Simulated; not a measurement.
# H₄N₂Sn, SMILES [NH2][Sn][NH2]: a ladder of methods at one geometry

Run with the Python package of the program (0.2.0).

`methods_h4n2sn.py`
```python
"""One geometry of H4N2Sn, method by method."""

from pathlib import Path

import dft
import numpy as np


def main() -> None:
    h4n2sn = (
        dft.Crystal.molecule()
        .atom("N", (-1.2989, -0.2818, -0.9962))
        .atom("Sn", (0.3717, 0.8896, -0.9729))
        .atom("N", (1.4016, 0.4659, 0.7287))
        .atom("H", (-0.9774, -1.2254, -0.9421))
        .atom("H", (-1.8659, -0.0237, -0.1474))
        .atom("H", (1.6098, -0.5493, 0.7351))
        .atom("H", (0.8203, 0.6567, 1.5491))
    )

    calc = h4n2sn.calculation().basis(gaussian="def2-SVP")

    print("functional    E (Ha)        dipole (D)   HOMO (eV)  LUMO (eV)")
    for name in ["lc_wpbe", "pbe", "r2scan0", "pbe0", "hse06", "blyp"]:
        data = calc.functional(name).forces().orbitals().run(threads=1, pin="off", runs_dir="runs").report
        lines = Path(data["orbitals_path"]).read_text().splitlines()
        field_of = lambda key: [line.split("=")[1].strip() for line in lines if line.startswith(key)]
        orbitals = [(27.211386 * float(e), s, float(n)) for e, s, n in zip(field_of("Ene="), field_of("Spin="), field_of("Occup="))]
        homo = max(e for e, _, n in orbitals if n > 0.5)
        lumo = min(e for e, _, n in orbitals if n < 0.5)
        dipole = 4.803205 * np.linalg.norm(data["charge_distribution"]["dipole_moment_e_ang"])
        print(f"{name:10s} {data['free_energy_ev'] / 27.211386246:14.6f} {dipole:9.3f} {homo:11.3f} {lumo:10.3f}")


if __name__ == "__main__":
    main()
```

`python methods_h4n2sn.py` gives:
```text
functional    E (Ha)        dipole (D)   HOMO (eV)  LUMO (eV)
lc_wpbe       -326.055159     2.086      -8.630     -0.277
pbe           -325.958866     1.916      -4.857     -3.112
r2scan0       -326.064199     1.973      -6.416     -2.312
pbe0          -325.971731     1.952      -6.240     -2.371
hse06         -325.964663     1.952      -5.848     -2.737
blyp          -326.004225     1.791      -4.680     -3.041
```

Reading the output:
- Total energies depend on the basis set; only differences at equal settings carry meaning.
- The geometry is a force-field or estimated start, not a minimum of this method, and the basis set is short of its limit. A lower total doesn't mark the better method: functionals have no common bound, and MP2 and coupled cluster aren't variational.
- def2 sets replace the cores of elements past krypton by effective core potentials.
- Levels such as HOMO and LUMO are orbital energies: with these approximate functionals they aren't the ionisation energy and electron affinity, and their gap isn't the fundamental gap.
- hse06 follows the composition of plane-wave codes, whose totals differ by tens of mHa, up to about 0.1 Ha, from the form usual in Gaussian-basis programs (wpbeh).
- Wall time of the script: 19 s on 1 thread of Arm Neoverse V1 (shared host), peak memory 0.23 GiB.
